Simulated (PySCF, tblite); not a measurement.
# C₆H₁₁BrOSi: geometry, infrared bands and NMR shifts

What infrared bands and NMR shifts should C₆H₁₁BrOSi (`C#C[Si@](C)(Br)OC(C)C`) show?

The runs use tblite 0.8.0 and PySCF 2.14.0, with density-fitted response routines of our own; the level of theory stands in each step. All values are computed, except where a source is named. Atoms count from 0, in the outputs and in this text.

## (1) The starting structure

20 atoms, charge 0, multiplicity 1; geometry from: force field or distance geometry start.

Bonds of the start (Å): C0–C1 1.20, C1–Si2 1.83, Si2–C3 1.88, Si2–Br4 2.26, Si2–O5 1.69, O5–C6 1.36, C6–C7 1.51, C6–C8 1.49, C0–H9 1.08, C3–H10 1.11, C3–H11 1.12, C3–H12 1.09, C6–H13 1.13, C7–H14 1.11, C7–H15 1.11, C7–H16 1.12, C8–H17 1.12, C8–H18 1.10, C8–H19 1.11.

## (2) Optimising the geometry with GFN2-xTB

Job settings and geometry (Å):

```
{"job": {"kind": "relax", "xc": "GFN2-xTB", "basis": "xTB"}, "charge": 0, "multiplicity": 1}
C     -1.994500     2.939600     1.500900
C     -1.712600     1.865400     1.044600
Si    -1.236600     0.223000     0.389700
C     -2.755200    -0.374500    -0.547300
Br    -0.867000    -1.268300     2.046100
O      0.136000     0.282200    -0.587800
C      1.237200    -0.399800    -0.170500
C      1.622900    -1.550200    -1.073700
C      2.472700     0.383800     0.115400
H     -2.276900     3.898900     1.921600
H     -3.567200     0.376400    -0.458600
H     -3.140500    -1.288100    -0.017200
H     -2.485200    -0.583400    -1.582200
H      0.967100    -0.899200     0.808800
H      2.577300    -1.317300    -1.583800
H      1.786700    -2.446300    -0.445200
H      0.800200    -1.722500    -1.809000
H      3.415400    -0.177100    -0.088800
H      2.530500     0.826700     1.124900
H      2.484200     1.241400    -0.591000
```

Run with:

```
$ OMP_NUM_THREADS=1 python probes_run.py task.json out
```

The driver reads the jobs from task.json and runs them one after another.

The program printed:

```text
step      E/eV     max force
  0    -770.52707    3.252
  1    -770.84831    1.362
  2    -770.88223    3.588
  3    -770.98893    0.995
  4    -771.05335    0.878
  5    -771.14105    1.111
  6    -771.19252    0.613
  7    -771.23739    0.420
  8    -771.26531    0.398
  9    -771.29135    0.430
 10    -771.31129    0.433
 11    -771.32739    0.376
 12    -771.34081    0.301
 13    -771.35372    0.395
 14    -771.36741    0.397
 15    -771.38033    0.276
 16    -771.38966    0.211
 17    -771.39615    0.192
 18    -771.40192    0.220
 19    -771.40776    0.172
 20    -771.41331    0.189
 21    -771.41834    0.197
 22    -771.42311    0.265
 23    -771.42754    0.251
 24    -771.43112    0.164
 25    -771.43371    0.113
 26    -771.43608    0.135
 27    -771.43907    0.176
 28    -771.44268    0.176
 29    -771.44629    0.150
 30    -771.44951    0.118
 31    -771.45262    0.155
 32    -771.45582    0.162
 33    -771.45874    0.122
 34    -771.46084    0.084
 35    -771.46236    0.093
 36    -771.46385    0.141
 37    -771.46536    0.139
 38    -771.46669    0.086
 39    -771.46774    0.078
 40    -771.46877    0.079
 41    -771.47018    0.133
 42    -771.47233    0.168
 43    -771.47534    0.150
 44    -771.47879    0.151
 45    -771.48212    0.147
 46    -771.48502    0.203
 47    -771.48791    0.260
 48    -771.49151    0.166
 49    -771.49596    0.121
 50    -771.49822    0.151
 51    -771.50340    0.249
 52    -771.50843    0.245
 53    -771.51452    0.146
 54    -771.51918    0.227
 55    -771.50399    0.609
 56    -771.52681    0.245
 57    -771.53037    0.118
 58    -771.53661    0.101
 59    -771.54317    0.200
 60    -771.54779    0.170
 61    -771.55336    0.201
 62    -771.55663    0.192
 63    -771.55897    0.136
 64    -771.56080    0.109
 65    -771.56299    0.088
 66    -771.56461    0.095
 67    -771.56715    0.088
 68    -771.56866    0.080
 69    -771.56962    0.076
 70    -771.57043    0.074
 71    -771.57150    0.077
 72    -771.57260    0.074
 73    -771.57342    0.090
 74    -771.57393    0.078
 75    -771.57452    0.069
 76    -771.57541    0.084
 77    -771.57669    0.121
 78    -771.57797    0.104
 79    -771.57902    0.081
 80    -771.57990    0.088
 81    -771.58092    0.106
 82    -771.58237    0.129
 83    -771.58416    0.123
 84    -771.58563    0.152
 85    -771.58707    0.133
 86    -771.58859    0.124
 87    -771.59036    0.120
 88    -771.59137    0.079
 89    -771.59314    0.077
 90    -771.59450    0.099
 91    -771.59590    0.084
 92    -771.59715    0.074
 93    -771.59854    0.082
 94    -771.60014    0.111
 95    -771.60183    0.146
 96    -771.60397    0.116
 97    -771.60632    0.088
 98    -771.60754    0.086
 99    -771.60862    0.090
100    -771.60973    0.066
101    -771.61071    0.061
102    -771.61137    0.051
103    -771.61183    0.055
104    -771.61227    0.043
105    -771.61289    0.059
106    -771.61361    0.107
107    -771.61419    0.132
108    -771.61499    0.070
109    -771.61577    0.112
110    -771.61656    0.075
111    -771.61731    0.075
112    -771.61843    0.089
113    -771.61946    0.120
114    -771.62027    0.100
115    -771.62095    0.063
116    -771.62185    0.057
117    -771.62286    0.067
118    -771.62394    0.063
119    -771.62502    0.074
120    -771.62630    0.078
121    -771.62796    0.074
122    -771.62961    0.066
123    -771.63069    0.062
124    -771.63127    0.050
125    -771.63173    0.038
126    -771.63218    0.066
127    -771.63260    0.047
128    -771.63301    0.048
129    -771.63333    0.054
130    -771.63349    0.029
131    -771.63357    0.019
132    -771.63362    0.015
133    -771.63365    0.017
134    -771.63370    0.015
135    -771.63374    0.016
136    -771.63378    0.015
137    -771.63383    0.014
138    -771.63389    0.016
139    -771.63396    0.017
140    -771.63403    0.020
141    -771.63413    0.030
142    -771.63425    0.034
143    -771.63435    0.025
144    -771.63440    0.012
145    -771.63443    0.011
146    -771.63445    0.012
147    -771.63448    0.018
148    -771.63451    0.017
149    -771.63453    0.011
150    -771.63455    0.009
```

Step by step: (not every step is listed)

```
step  energy from step 0 (eV)  largest force (eV/Å)
   0                   0.0000                3.2523
   1                  -0.3212                1.3616
   2                  -0.3552                3.5879
   3                  -0.4619                0.9945
   4                  -0.5263                0.8779
   5                  -0.6140                1.1115
   6                  -0.6654                0.6129
   7                  -0.7103                0.4195
   8                  -0.7382                0.3981
  21                  -0.8913                0.1966
  34                  -0.9338                0.0842
  47                  -0.9608                0.2605
  60                  -1.0207                0.1703
  73                  -1.0464                0.0900
  86                  -1.0615                0.1243
  99                  -1.0815                0.0897
 112                  -1.0914                0.0885
 125                  -1.1047                0.0379
 138                  -1.1068                0.0155
 145                  -1.1074                0.0107
 146                  -1.1074                0.0122
 147                  -1.1074                0.0177
 148                  -1.1074                0.0173
 149                  -1.1075                0.0106
 150                  -1.1075                0.0090
```

Distances of close pairs at the start and the end, largest changes first:

```
  bond  before (Å)  after (Å)  change (Å)
Si2–O5       1.686      1.607      -0.079
 O5–C6       1.361      1.411      +0.050
C3–H11       1.124      1.086      -0.038
 C0–H9       1.085      1.052      -0.033
 C6–C8       1.491      1.523      +0.033
C6–H13       1.132      1.100      -0.032
C7–H16       1.117      1.087      -0.030
C8–H17       1.116      1.086      -0.030
```

The next job starts from the end point, and lists it.

## (3) Vibrational analysis with GFN2-xTB

Job settings and geometry (Å):

```
{"job": {"kind": "ir", "xc": "GFN2-xTB", "basis": "xTB"}, "charge": 0, "multiplicity": 1}
C     -1.189772     2.920184     1.426612
C     -1.249917     1.795668     1.006659
Si    -1.363331     0.038628     0.425595
C     -2.880771    -0.280894    -0.639922
Br    -1.471485    -1.150048     2.326998
O     -0.090480    -0.483643    -0.404602
C      1.242566    -0.723282    -0.010744
C      1.886040    -1.609880    -1.069113
C      1.986714     0.595371     0.157234
H     -1.133155     3.908152     1.783830
H     -3.769724     0.087759    -0.138292
H     -3.021893    -1.339889    -0.835607
H     -2.798927     0.230630    -1.592865
H      1.227132    -1.255333     0.951979
H      1.893706    -1.096791    -2.027657
H      2.906070    -1.848010    -0.782502
H      1.322676    -2.533729    -1.172952
H      3.012145     0.406164     0.460983
H      1.499881     1.206779     0.913950
H      1.987377     1.142843    -0.782620
```

The program printed:

```text
mode    cm-1     km/mol
  1      22.0      0.30
  2      51.9      2.45
  3      74.7      2.36
  4      84.8      1.17
  5      87.0      0.29
  6     112.0      0.17
  7     138.5      2.89
  8     179.1      0.45
  9     186.0     15.19
 10     212.8      3.89
 11     248.0      4.48
 12     273.5     20.30
 13     288.7     18.19
 14     324.6     21.49
 15     386.1     41.53
 16     429.1     21.38
 17     463.6      4.20
 18     633.7     55.72
 19     680.0     30.33
 20     683.2     23.96
 21     749.4     37.98
 22     803.0     94.91
 23     833.8    134.43
 24     854.1    100.55
 25     928.4     24.26
 26     944.2      4.00
 27     970.8      1.54
 28    1066.1    161.87
 29    1150.5     24.02
 30    1159.3    160.18
 31    1174.7    119.13
 32    1320.3     12.44
 33    1339.5      4.93
 34    1383.6     18.13
 35    1396.3     13.61
 36    1408.5      9.34
 37    1473.3      2.33
 38    1476.3      0.80
 39    1482.7      1.40
 40    1483.4      1.26
 41    1484.9      1.14
 42    1496.3      3.67
 43    2210.5     44.46
 44    2873.8     49.95
 45    3033.4     19.42
 46    3038.1      2.51
 47    3038.5     26.43
 48    3042.4     38.74
 49    3045.8     13.92
 50    3048.9      2.31
 51    3052.1     39.86
 52    3053.9     39.37
 53    3055.9      8.55
 54    3359.7      0.07
```

The strongest bands and the atoms that carry them (share of the mass-weighted mode):

| cm⁻¹ | km/mol | atoms |
| --- | --- | --- |
| 634 | 55.7 | Si2 28 %, C0 24 %, C1 17 % |
| 803 | 94.9 | Si2 39 %, C3 38 %, H12 13 % |
| 834 | 134.4 | H12 35 %, H11 32 %, C3 17 % |
| 854 | 100.5 | H10 34 %, H11 17 %, C3 14 % |
| 1066 | 161.9 | O5 43 %, Si2 12 %, H15 12 % |
| 1159 | 160.2 | C6 35 %, O5 20 % |
| 1175 | 119.1 | C6 35 % |
| 2874 | 50.0 | H13 93 % |

## (4) Shielding tensors: PBE0/pcSseg-1

Same as in step 3 but for these lines:

```diff
@@ -1,2 +1,2 @@
-{"job": {"kind": "ir", "xc": "GFN2-xTB", "basis": "xTB"}, "charge": 0, "multiplicity": 1}
+{"job": {"kind": "nmr", "xc": "PBE0", "basis": "pcSseg-1"}, "charge": 0, "multiplicity": 1}
 C     -1.189772     2.920184     1.426612
```

With the program's defaults for keys left out, this is: GIAO PBE0/pcSseg-1 NMR shielding, non-relativistic, gas phase.

The program printed:

```text
coarse grid: 77200 points
cycle   1  E = -3172.9340838166  dE = -2.294e-01  |g| = 1.042e+00  |ddm| = 4.138e+00
cycle   2  E = -3172.8202191592  dE =  1.139e-01  |g| = 1.174e+00  |ddm| = 1.584e+00
cycle   3  E = -3173.0571222789  dE = -2.369e-01  |g| = 3.081e-01  |ddm| = 1.183e+00
cycle   4  E = -3173.0730159185  dE = -1.589e-02  |g| = 7.570e-02  |ddm| = 2.783e-01
cycle   5  E = -3173.0741771894  dE = -1.161e-03  |g| = 2.936e-02  |ddm| = 8.100e-02
cycle   6  E = -3173.0743379021  dE = -1.607e-04  |g| = 1.504e-02  |ddm| = 2.778e-02
cycle   7  E = -3173.0743933094  dE = -5.541e-05  |g| = 1.366e-03  |ddm| = 1.068e-02
cycle   8  E = -3173.0743936822  dE = -3.728e-07  |g| = 4.840e-04  |ddm| = 1.640e-03
final grid: 162552 points
cycle   9  E = -3173.0743600360  dE = -4.423e-08  |g| = 5.509e-04  |ddm| = 2.089e-03
cycle  10  E = -3173.0743599727  dE =  6.330e-08  |g| = 7.379e-04  |ddm| = 1.240e-03
cycle  11  E = -3173.0743601096  dE = -1.370e-07  |g| = 2.094e-04  |ddm| = 6.911e-04
cycle  12  E = -3173.0743601208  dE = -1.115e-08  |g| = 1.327e-05  |ddm| = 1.507e-04
cycle  13  E = -3173.0743601208  dE = -5.184e-11  |g| = 4.380e-06  |ddm| = 1.406e-05
converged SCF energy = -3173.0743601208

GIAO shielding tensors (ppm)
atom      isotropic    diamagn.    paramagn.     s11        s22        s33       span
  0 C       84.819     261.154    -176.335      5.834     11.812    236.811    230.977
  1 C       95.230     262.081    -166.851     -5.222     -1.269    292.180    297.402
  2 Si     370.712     880.764    -510.052    313.785    377.047    421.304    107.518
  3 C      180.188     254.377     -74.189    170.444    174.693    195.428     24.984
  4 Br    2541.811    3126.891    -585.080   2259.649   2495.679   2870.105    610.456
  5 O      229.192     402.281    -173.090    195.235    231.676    260.663     65.428
  6 C      117.376     241.308    -123.932     85.996    107.774    158.357     72.361
  7 C      159.691     247.166     -87.475    140.832    151.203    187.038     46.206
  8 C      160.476     250.417     -89.941    144.743    153.028    183.659     38.916
  9 H       29.579      33.384      -3.806     24.533     24.672     39.531     14.998
 10 H       31.355      27.194       4.161     27.096     29.027     37.942     10.846
 11 H       31.031      30.034       0.997     26.796     29.021     37.277     10.481
 12 H       31.099      30.995       0.104     26.517     28.412     38.370     11.852
 13 H       27.175      31.950      -4.775     22.579     28.498     30.449      7.870
 14 H       30.399      30.186       0.213     27.278     28.571     35.349      8.071
 15 H       30.741      28.808       1.933     26.536     27.999     37.690     11.154
 16 H       30.172      29.779       0.393     25.646     28.805     36.066     10.420
 17 H       30.720      30.501       0.219     26.500     28.033     37.627     11.127
 18 H       29.582      32.752      -3.171     24.119     30.180     34.446     10.327
 19 H       30.496      31.988      -1.492     27.859     28.506     35.124      7.265
```

Run time: 1.9 min. Hardware: 1 thread of Arm Neoverse N1, shared host; peak memory 1.1 GiB.

The references, computed at this level on geometries of the same kind, shield at (ppm): 1H TMS 31.72, 13C TMS 186.9, 29Si TMS 349.2, 17O H2O 336.1, 79Br HBr 2622. Their shielding less the atom's gives the shift. The references are single molecules in the gas phase, so shifts against H2O, NH3, PH3, H3PO4 or CFCl3 are not on the usual liquid scales and can be off by tens of ppm. Atoms listed in one row are averaged.

| atoms | environment | σ (ppm) | δ (ppm) | δ scaled to CDCl3 |
| --- | --- | --- | --- | --- |
| C0 | terminal alkyne carbon | 84.8 | 102.1 | 97.7 |
| C1 | alkyne carbon | 95.2 | 91.7 | 87.6 |
| C6 | sp3 CH bonded to O | 117.4 | 69.5 | 66.0 |
| C7 | methyl carbon | 159.7 | 27.2 | 24.7 |
| C8 | methyl carbon | 160.5 | 26.4 | 23.9 |
| C3 | methyl carbon bonded to Si | 180.2 | 6.7 | 4.7 |
| H13 | hydrogen on an sp3 CH bonded to O | 27.18 | 4.54 | 4.39 |
| H9 | hydrogen on a terminal alkyne carbon | 29.58 | 2.14 | 2.12 |
| H17, H18, H19 | hydrogen on a methyl carbon | 30.27 | 1.45 | 1.47 |
| H14, H15, H16 | hydrogen on a methyl carbon | 30.44 | 1.28 | 1.31 |
| H10, H11, H12 | hydrogen on a methyl carbon bonded to Si | 31.16 | 0.56 | 0.63 |
| Si2 | silicon bonded to 2 C, Br, O | 370.7 | -21.6 | – |
| Br4 | bromine bonded to Si | 2542 | 80 | – |
| O5 | oxygen bonded to C, Si | 229.2 | 106.9 | – |

The scaled column applies a straight-line fit of computed shieldings to shifts measured in CDCl3, with any fitted terms for Cl, Br or S neighbours (root-mean-square error 0.16 ppm for H, 1.9 ppm for C).

The run also stored atomic charges by several schemes (e):

| atoms | Mulliken | IAO | Hirshfeld | ESP fit |
| --- | --- | --- | --- | --- |
| C0 | -0.19 | -0.17 | -0.07 | -0.36 |
| C1 | -0.20 | -0.36 | -0.16 | -0.09 |
| Si2 | 1.20 | 1.22 | 0.44 | 0.51 |
| C3 | -0.62 | -0.73 | -0.21 | -0.66 |
| Br4 | -0.41 | -0.29 | -0.13 | -0.19 |
| O5 | -0.61 | -0.63 | -0.21 | -0.34 |
| C6 | -0.05 | 0.11 | 0.06 | 0.48 |
| C7 | -0.21 | -0.42 | -0.12 | -0.59 |
| C8 | -0.24 | -0.43 | -0.13 | -0.49 |

Mayer bond orders: C0–C1 2.55, C1–Si2 0.88, Si2–C3 0.99, Si2–Br4 0.85, Si2–O5 1.06, O5–C6 0.82, C6–C7 1.04, C6–C8 1.04.

## (5) Outcome

| quantity | value |
| --- | --- |
| strongest single infrared mode (GFN2-xTB) | 1066 cm⁻¹, 162 km/mol |
| zero-point energy (GFN2-xTB) | 96.9 kcal/mol |
| 13C shifts against TMS (PBE0/pcSseg-1) | 102.1, 91.7, 69.5, 27.2, 26.4, 6.7 ppm |
| 1H shifts against TMS (PBE0/pcSseg-1, means over atoms taken as alike) | 4.54, 2.14, 1.45, 1.28, 0.56 ppm |
| 29Si shifts against TMS (PBE0/pcSseg-1) | -21.6 ppm |
| 79Br shifts against HBr (PBE0/pcSseg-1) | 80 ppm |
| 17O shifts against H2O (PBE0/pcSseg-1) | 106.9 ppm |

Over 150 steps the energy fell by 1.107 eV; of the close pairs, Si2–O5 changed most, 1.686 to 1.607 Å. No mode is imaginary among the 54: a minimum at this level. The strongest single mode, at 1066 cm⁻¹, has its largest shares on O5, Si2 and H15 (the list is cut at 3 atoms). GFN2-xTB is a fitted tight-binding method: band positions and strengths are rough. Its intensities can rank the bands wrongly. The most deshielded hydrogen is H13 (hydrogen on an sp3 CH bonded to O), at 4.54 ppm: its carbon carries O, an electronegative neighbour. At PBE0/pcSseg-1: Shielding is most anisotropic at Br4 (span 610 ppm, paramagnetic term -585 ppm). Spin-orbit coupling is left out, which matters for shieldings and couplings at and beside the heavy atoms.
